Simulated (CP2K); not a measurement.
# GeHSF (SMILES [F][Ge][SH]): GFN1-xTB

Aim: the energy change on altering one bond length of GeHSF at GFN1-xTB, from 2 runs. 

The calculation is run with CP2K 2026.2.

## Step 1: The molecule

GeHSF: 4 atoms, total charge 0, spin state singlet. SMILES: `[F][Ge][SH]`. Geometry: a GFN2-xTB relaxation, a rough one for these elements and not checked as a minimum.

Bond lengths: F1–Ge2 1.809 Å, Ge2–S3 2.249 Å, S3–H4 1.332 Å. Angles: F1–Ge2–S3 96.2°, Ge2–S3–H4 93.5°.

## Step 2: Energy and gradient at GFN1-xTB

The input, molecule.inp:

```
&GLOBAL
 PROJECT molecule
 RUN_TYPE ENERGY_FORCE
 PRINT_LEVEL MEDIUM
&END
&FORCE_EVAL
 METHOD QS
 &DFT
  &QS
   METHOD XTB
   EPS_DEFAULT 1.0E-10
   &XTB
    GFN_TYPE 1
    CHECK_ATOMIC_CHARGES F
   &END
  &END
  # no periodic images
  &POISSON
   PERIODIC NONE
   POISSON_SOLVER ANALYTIC
  &END
  &SCF
   SCF_GUESS ATOMIC
   EPS_SCF 1.0E-07
   MAX_SCF 40
   &OT
    MINIMIZER CG
    PRECONDITIONER FULL_ALL
   &END
   &OUTER_SCF
    EPS_SCF 1.0E-07
    MAX_SCF 5
   &END
  &END
  # extra output
  &PRINT
   &MOMENTS
    PERIODIC F
    REFERENCE COM
    MAX_MOMENT 1
   &END
   &MO_CUBES
    NLUMO 1
    NHOMO -1
    WRITE_CUBE F
   &END
   &HIRSHFELD OFF
   &END
  &END
 &END
 # structure
 &SUBSYS
  # vacuum box
  &CELL
   ABC 15.7 12.9 14.1
   PERIODIC NONE
  &END
  &COORD
   F     -1.975130     0.498120     0.589400
   Ge    -0.315090    -0.050140     1.054900
   S      0.543960    -0.020840    -1.023630
   H      1.746260    -0.427140    -0.620670
  &END
  &TOPOLOGY
   &CENTER_COORDINATES
   &END
  &END
 &END
 # extra output
 &PRINT
  &FORCES ON
  &END
 &END
&END
```

On the command line:

```console
$ OMP_NUM_THREADS=1 cp2k.psmp molecule.inp > molecule.out
```

The log of the run, shortened:

```text
CP2K| version string:                                       CP2K version 2026.2
[...]
 GLOBAL| Method name                                                        CP2K
[...]
 GLOBAL| Run type                                                   ENERGY_FORCE
[...]
                             - Atoms:                                          4
[...]
                             - Spherical basis functions:                     24
[...]
 Number of electrons:                                                         18
[...]
     1 OT CG       0.15E+00    0.0     0.24425630       -10.9260115336 -1.09E+01
[...]
    31 OT CG       0.40E-01    0.0     0.00000005       -11.0861047428 -6.39E-14
  *** SCF run converged in    31 steps ***
[...]
 TB_DIPOLE| Moment [Debye]          3.32259790      -1.23005490       1.91370887
 TB_DIPOLE| Derivative [a.u.]       0.00000000       0.00000000       0.00000000
[...]
 ENERGY| Total FORCE_EVAL ( QS ) energy [hartree]            -11.086104742823043
 FORCES| Atomic forces [hartree/bohr]
 FORCES|   Atom     x               y               z               |f|
 FORCES|      1  8.18290056E-03 -2.38285005E-03 -6.58472596E-05   8.52303771E-03
 FORCES|      2 -4.51991239E-04  2.28972467E-03 -1.59946136E-02   1.61639970E-02
 FORCES|      3 -2.47913470E-03 -1.86812458E-03  1.91898877E-02   1.94393361E-02
 FORCES|      4 -5.25177463E-03  1.96124996E-03 -3.12942683E-03   6.42035438E-03
 FORCES| Sum     5.20417043E-17  2.03830008E-17 -1.06251813E-16
 FORCES| Total atomic force                                       1.20055210E-16
[...]
```

Wall time 0.48 s (1 thread of Arm Neoverse V2, shared host).

## Step 3: The distorted shape

The input, job.inp:

```
&GLOBAL
  PROJECT_NAME job
  RUN_TYPE ENERGY_FORCE
  PRINT_LEVEL MEDIUM
&END GLOBAL

&FORCE_EVAL
  METHOD QS
  &DFT
    CHARGE 0
    MULTIPLICITY 1
    &QS
      METHOD XTB
      EPS_DEFAULT 1.0E-10
      &XTB
        GFN_TYPE 1
        CHECK_ATOMIC_CHARGES F
      &END XTB
    &END QS
    &POISSON
      PERIODIC NONE
      POISSON_SOLVER ANALYTIC
    &END POISSON
    &SCF
      SCF_GUESS ATOMIC
      EPS_SCF 1.0E-07
      MAX_SCF 40
      &OT ON
        MINIMIZER CG
        PRECONDITIONER FULL_ALL
      &END OT
      &OUTER_SCF
        EPS_SCF 1.0E-07
        MAX_SCF 5
      &END OUTER_SCF
    &END SCF
    &PRINT
      &MOMENTS
        PERIODIC F
        REFERENCE COM
        MAX_MOMENT 1
      &END MOMENTS
      &MO_CUBES
        NLUMO 1
        NHOMO -1
        WRITE_CUBE F
      &END MO_CUBES
      &HIRSHFELD OFF
      &END HIRSHFELD
    &END PRINT
  &END DFT
  &SUBSYS
    &CELL
      ABC [angstrom] 15.8 13 14.1
      PERIODIC NONE
    &END CELL
    &COORD
      F     -2.095372     0.538754     0.549100
      Ge    -0.435332    -0.009506     1.014600
      S      0.423718     0.019794    -1.063930
      H      1.746260    -0.427140    -0.620670
    &END COORD
    &TOPOLOGY
      &CENTER_COORDINATES
      &END CENTER_COORDINATES
    &END TOPOLOGY
  &END SUBSYS
  &PRINT
    &FORCES ON
    &END FORCES
  &END PRINT
&END FORCE_EVAL
```

On the command line:

```console
$ OMP_NUM_THREADS=1 cp2k.psmp job.inp > job.out
```

The log of the run, shortened:

```text
CP2K| version string:                                       CP2K version 2026.2
[...]
 GLOBAL| Method name                                                        CP2K
[...]
 GLOBAL| Run type                                                   ENERGY_FORCE
[...]
                             - Atoms:                                          4
[...]
                             - Spherical basis functions:                     24
[...]
 Number of electrons:                                                         18
[...]
     1 OT CG       0.15E+00    0.0     0.24229426       -10.9188144705 -1.09E+01
[...]
    32 OT CG       0.50E-01    0.0     0.00000008       -11.0785610267 -1.01E-13
  *** SCF run converged in    32 steps ***
[...]
 TB_DIPOLE| Moment [Debye]          3.23447103      -1.20067728       1.88717529
 TB_DIPOLE| Derivative [a.u.]       0.00000000       0.00000000       0.00000000
[...]
 ENERGY| Total FORCE_EVAL ( QS ) energy [hartree]            -11.078561026693716
 FORCES| Atomic forces [hartree/bohr]
 FORCES|   Atom     x               y               z               |f|
 FORCES|      1  8.40175593E-03 -2.42901825E-03 -1.98186152E-04   8.74808037E-03
 FORCES|      2 -6.75467303E-04  2.19923993E-03 -1.48401510E-02   1.50174230E-02
 FORCES|      3  3.58398056E-02 -1.46064053E-02  3.04710999E-02   4.92577575E-02
 FORCES|      4 -4.35660943E-02  1.48361837E-02 -1.54327627E-02   4.85416015E-02
 FORCES| Sum     6.93889390E-18 -1.73472348E-17  1.21430643E-17
 FORCES| Total atomic force                                       2.22829265E-17
[...]
```

Wall time 0.5 s (1 thread of Arm Neoverse V2, shared host).

## Step 4: What came out

Level: GFN1-xTB.

```
                                                         quantity         value
                                        first shape: total energy  -11.08610 Eh
           first shape: dipole moment (from atomic charges alone)        4.03 D
                                         first shape: HOMO energy     -10.42 eV
                                   first shape: dispersion energy  -2.69 kJ/mol
                            first shape: largest force on an atom    1.000 eV/Å
                                    distorted shape: total energy  -11.07856 Eh
       distorted shape: dipole moment (from atomic charges alone)        3.93 D
                                     distorted shape: HOMO energy     -10.42 eV
                               distorted shape: dispersion energy  -2.68 kJ/mol
                        distorted shape: largest force on an atom    2.533 eV/Å
energy change with the S3–H4 bond stretched from 1.332 to 1.465 Å      0.205 eV
```

In words: With the S3–H4 bond stretched from 1.332 to 1.465 Å the energy rises by 0.21 eV (4.7 kcal/mol). The first shape isn't relaxed at this level, so the change isn't measured from a minimum. The largest force (first shape) is 1.00 eV/Å: the shape isn't a stationary point for this species at this level. The dipole (first shape) comes from point charges on the atoms alone, without atomic dipoles, so it is partial. The dipole (distorted shape) comes from point charges on the atoms alone, without atomic dipoles, so it is partial.
